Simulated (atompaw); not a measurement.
# Pseudopotential generation for W: PAW (atompaw), PBEsol

Aim: build the potential from the settings below, then test how well it stands in for the atom: scattering, ghost states and the plane-wave cutoff that it needs.

Method: atompaw 4.2.0.5, PBEsol, scalar-relativistic.

## (1) Settings

Typed settings, in words:

```json
{
 "element": "tungsten (W, Z = 74)",
 "type": "PAW",
 "frozen core": "[Kr] 4d10",
 "valence charge": "28",
 "reference configuration": "4f13 5s2 5p6 5d5 6s2 6p0",
 "partial waves": "5s (bound): rc 1.85 bohr; 6s (bound): rc 1.65 bohr; 5p (bound): rc 1.70 bohr; 6p (bound, empty): rc 2.45 bohr; 5d (bound): rc 2.40 bohr; 5d channel at 0.05 Ry: rc 2.45 bohr; 4f (bound): rc 1.20 bohr; 4f channel at -2.2 Ry: rc 1.20 bohr",
 "local potential": "troulliermartins scheme with l = 4 at 0.5 Ry, radius 2.00 bohr",
 "core correction": "smooth core density matched at 2.40 bohr",
 "augmentation charge": "sinc compensation charge, radius 2.45 bohr; PAW radius 2.45 bohr; waves and projectors: custom rrkj vanderbiltortho"
}
```

## (2) Generation

W.input

```
W 74
GGA-PBESOL scalarrelativistic loggrid 2001 logderivrange -8 5 326
6 6 5 4 0 0
6 1 0
5 2 5
4 3 13
0 0 0
c
c
c
c
v
v
c
c
c
v
v
c
c
v
v
3
2.45 2.45 2.00 2.40
n
n
y
0.05
n
y
-2.2
n
custom rrkj vanderbiltortho sinc
4 0.5 troulliermartins
1.85
1.65
1.70
2.45
2.40
2.45
1.20
1.20
PWSCFOUT
UPFDX 0.0125d0 UPFXMIN -7.d0 UPFZMESH 74.d0
END
```

Launch:

```
$ atompaw < W.input > W.log
```

Output in the file W (summary file):

```text
 Completed calculations for W (AE)

 Exchange-correlation type: GGA, Perdew-Burke-Ernzerhof modified (PBEsol)

 Radial integration grid is logarithmic 
 r0 =   9.2376146E-05 h =   6.8358348E-03   n =      2001 rmax =   8.0000000E+01

 Scalar relativistic calculation

 AEatom converged in  38 iterations
   nz     =  74.00
   delta  =       5.161772319782E-14

 All Electron Orbital energies:         
  n  l      occupancy      energy
  1  0      2.0000000E+00 -5.1068398E+03
  2  0      2.0000000E+00 -8.8208714E+02
  3  0      2.0000000E+00 -2.0382217E+02
  4  0      2.0000000E+00 -4.2626051E+01
  5  0      2.0000000E+00 -6.1072332E+00
  6  0      2.0000000E+00 -4.3076687E-01
  2  1      6.0000000E+00 -7.7154295E+02
  3  1      6.0000000E+00 -1.7109386E+02
  4  1      6.0000000E+00 -3.1866421E+01
  5  1      6.0000000E+00 -3.3923688E+00
  6  1      0.0000000E+00 -9.4640252E-02
  3  2      1.0000000E+01 -1.3344429E+02
  4  2      1.0000000E+01 -1.8236741E+01
  5  2      5.0000000E+00 -4.0601055E-01
  4  3      1.3000000E+01 -3.1026470E+00

 Total energy
   Total                    :   -32273.12894655573473

 ---
 Completed calculations for W (SC)

 Exchange-correlation type: GGA, Perdew-Burke-Ernzerhof modified (PBEsol)

 Radial integration grid is logarithmic 
 r0 =   9.2376146E-05 h =   6.8358348E-03   n =      2001 rmax =   8.0000000E+01

 Scalar relativistic calculation

 SCatom converged in   4 iterations
   nz     =  74.00
   delta  =       5.942277540680E-15

 Valence Electron Orbital energies:         
  n  l      occupancy      energy
   5  0      2.0000000E+00 -6.1072332E+00
   6  0      2.0000000E+00 -4.3076688E-01
   5  1      6.0000000E+00 -3.3923688E+00
   6  1      0.0000000E+00 -9.4640252E-02
   5  2      5.0000000E+00 -4.0601055E-01
   4  3      1.3000000E+01 -3.1026470E+00

 Total energy
   Total                    :   -32273.12894650440285
   Valence                  :    -1296.09749751284335

 PAW parameters: 
       lmax =            3
         rc =    2.4658841482871070     
        irc =         1492
   rc_shape =    2.4658841482871070     
    rc_vloc =    2.0086580325401306     
    rc_core =    2.4158281401668655     
   Vloc: Norm-conserving Troullier-Martins with l= 4;e=   5.0000E-01
   Projector type: RRKJ pseudization + Vanderbilt ortho.
   Sinc^2 compensation charge shape zeroed at rc

 Number of basis functions     8
 No.   n  nodes  l      Energy         Cp coeff         Occ
  1    5    4    0   -0.6107233E+01 -0.7228959E+01  0.2000000E+01
  2    6    5    0   -0.4307669E+00 -0.1903478E+02  0.2000000E+01
  3    5    3    1   -0.3392369E+01  0.5680106E+00  0.6000000E+01
  4    6    4    1   -0.9464025E-01  0.1484197E+02  0.0000000E+00
  5    5    2    2   -0.4060105E+00  0.3012684E+02  0.5000000E+01
  6  999    3    2    0.5000000E-01  0.9022968E+00  0.0000000E+00
  7    4    0    3   -0.3102647E+01 -0.2981466E+01  0.1300000E+02
  8  999    1    3   -0.2200000E+01 -0.5974067E+02  0.0000000E+00

 Eigenvalues of overlap operator (in the basis of projectors):
    1        1.16339582E-01
    2        1.48372780E-01
    3        4.54799089E-01
    4        1.81116606E+01
    5        2.64033494E+01
    6        4.83998747E+02
    7        1.56953757E+03
    8        1.94999438E+03

 Orbital leakage outside PAW augmentation regions
   orb  is_core?  %out_of_sphere
   1 0    T           0.00
   2 0    T           0.00
   3 0    T          -0.00
   4 0    T           0.00
   5 0    F           0.16
   6 0    F          69.44
   2 1    T           0.00
   3 1    T           0.00
   4 1    T           0.00
   5 1    F           1.11
   6 1    F          92.30
   3 2    T           0.00
   4 2    T           0.00
   5 2    F          22.18
   4 3    F           0.03

 Summary of PAW energies
   Total valence energy     :  -1296.07509192225575
   Smooth energy            :      3.48232174789557
   One center               :  -1299.55741367015139
   Smooth kinetic           :    122.94307974599087
   Vloc energy              :    -96.22352413520254
   Smooth exch-corr         :    -25.82058957459304
   One-center xc            :   -608.87311351301355
```

Run time: 9.9 s. Hardware: 1 thread of AMD EPYC 9R45, shared host.

All-electron and pseudo partial waves u(r) = r·R(r), from the program's wave files:

```tsv
r (bohr)	6p AE	6p PS
0.094	-0.0306	-0.0004
0.188	-0.0545	-0.0015
0.283	0.0719	-0.0031
0.377	0.1197	-0.0050
0.471	0.0760	-0.0068
0.565	-0.0074	-0.0082
0.660	-0.0909	-0.0087
0.754	-0.1532	-0.0078
0.848	-0.1896	-0.0050
0.942	-0.2015	0.0000
1.037	-0.1928	0.0077
1.131	-0.1687	0.0182
1.225	-0.1337	0.0318
1.319	-0.0916	0.0484
1.413	-0.0457	0.0682
1.508	0.0025	0.0910
1.602	0.0501	0.1162
1.696	0.0965	0.1436
1.790	0.1409	0.1726
1.885	0.1833	0.2031
1.979	0.2223	0.2337
2.073	0.2584	0.2642
2.167	0.2915	0.2939
2.262	0.3218	0.3226
2.356	0.3490	0.3491
2.450	0.3733	0.3733
```

## (3) Logarithmic derivatives

Taken from the files of the generation run. The phase is arctan(r·u′/u) with u = r·R, unwrapped, with energies in Ry. A pole is an energy at which the radial function vanishes at the test radius. The pseudo phase is shifted by a multiple of π to meet the all-electron one at the reference energy. Levels narrower than the energy grid can be missing from the poles. The last column is the largest difference on the grid between −1 and +1 Ry.

| channel | radius (bohr) | reference (Ry) | poles AE | poles PS | window around the reference with phases within 0.05 rad (Ry) | largest difference near zero (rad) |
| --- | --- | --- | --- | --- | --- | --- |
| s | 2.47 | -0.43 | -6.07, 2.80 | -6.07, 2.61 | below 3.8 | 0.004 |
| p | 2.47 | -0.09 | -3.26, 4.70 | -3.26, 3.47 | below 0.9 | 0.043 |
| d | 2.47 | -0.41 | 0.32 | 0.32 | below 2.8 | 0.000 |
| f | 2.47 | -3.10 | -3.10, 4.19 | -3.10, 4.22 | the whole range | 0.001 |

Phases (rad) along the scan:

```tsv
E (Ry)	p AE	p PS	d AE	d PS
-8.00	1.417	1.415	1.425	1.425
-7.52	1.411	1.409	1.420	1.420
-7.04	1.404	1.402	1.415	1.415
-6.56	1.396	1.394	1.409	1.409
-6.08	1.386	1.384	1.402	1.402
-5.60	1.375	1.372	1.395	1.394
-5.12	1.359	1.357	1.386	1.385
-4.64	1.336	1.333	1.375	1.375
-4.16	1.292	1.288	1.363	1.362
-3.68	1.071	1.066	1.347	1.347
-3.20	-1.621	-1.622	1.328	1.327
-2.72	-1.747	-1.749	1.301	1.300
-2.24	-1.797	-1.799	1.261	1.261
-1.76	-1.840	-1.842	1.194	1.194
-1.28	-1.890	-1.891	1.050	1.049
-0.80	-1.958	-1.959	0.482	0.481
-0.32	-2.064	-2.064	-1.119	-1.119
0.16	-2.259	-2.259	-1.517	-1.517
0.64	-2.683	-2.700	-1.650	-1.650
1.12	-3.478	-3.550	-1.735	-1.735
1.60	-4.082	-4.159	-1.813	-1.815
2.08	-4.354	-4.424	-1.911	-1.918
2.56	-4.490	-4.561	-2.067	-2.093
3.04	-4.571	-4.649	-2.389	-2.499
3.52	-4.626	-4.719	-3.139	-3.449
4.00	-4.667	-4.786	-3.937	-4.146
4.48	-4.699	-4.866	-4.286	-4.410
4.96	-4.727	-4.991	-4.445	-4.535
```

## (4) Cutoff and ghost test in a Bessel basis

A separate test, outside the generator: the pseudo-atom's Hamiltonian at the reference potential is diagonalised in spherical Bessel functions j_l(qr) that vanish at 20 bohr, with q² up to the cutoff.

All-electron valence levels (Ry): 5s -6.1072, 6s -0.4308, 5p -3.3924, 6p -0.0946, 5d -0.4060, 4f -3.1026. The lowest levels of each channel (Ry) by cutoff; the last column sums, over occupied levels, occupation times the distance from the level at 400 Ry. A positive value at high cutoff is not a bound level.

```tsv
cutoff (Ry)	s #1	s #2	p #1	p #2	d #1	f #1	Σ f·Δε (mRy)
8	-5.9562	-0.3526	-0.1267	-0.0375	-0.2145	0.1114	62792.7
18	-6.1064	-0.4171	-3.3275	-0.0946	-0.4056	0.1114	42202.8
30	-6.1070	-0.4294	-3.3917	-0.0946	-0.4059	-1.1008	26031.6
50	-6.1072	-0.4307	-3.3923	-0.0946	-0.4060	-2.7764	4241.4
80	-6.1072	-0.4308	-3.3924	-0.0946	-0.4060	-3.0893	173.6
120	-6.1072	-0.4308	-3.3924	-0.0946	-0.4060	-3.1013	17.5
140	-6.1072	-0.4308	-3.3924	-0.0946	-0.4060	-3.1021	6.8
180	-6.1072	-0.4308	-3.3924	-0.0946	-0.4060	-3.1025	2.4
230	-6.1072	-0.4308	-3.3924	-0.0946	-0.4060	-3.1026	0.5
300	-6.1072	-0.4308	-3.3924	-0.0946	-0.4060	-3.1026	0.1
400	-6.1072	-0.4308	-3.3924	-0.0946	-0.4060	-3.1026	0.0
```

The sum stays within 10 mRy from 140 Ry and within 1 mRy from 230 Ry. The sum leaves out empty levels, which can need more. Ghost test: no level below the all-electron spectrum of its channel (s, p, d, f tested).

## (5) What came out

| quantity | value |
| --- | --- |
| cutoffs for 10 and 1 mRy, occupied levels | 140 Ry and 230 Ry |
| bound ghosts | none found |
| largest phase difference near zero energy, channels read | 0.043 rad |
| lowest eigenvalue of the overlap (Bessel basis) | 0.135 (s) |
| share of valence orbitals outside the PAW sphere | 5s 0 %, 6s 69 %, 5p 1 %, 6p 92 %, 5d 22 %, 4f 0 % |
| UPF file | written |

In words: It counts as very hard, with 140 Ry needed at the looser tolerance. The slowest occupied level is 4f: taken alone it needs 140 Ry to come within 1 mRy, against 35 Ry for 6s. The Bessel-basis test finds no level below the valence levels. Near zero energy the largest phase difference among the channels read is 0.04 rad, in the p channel. These are tests on the free atom; a crystal test is still owed.
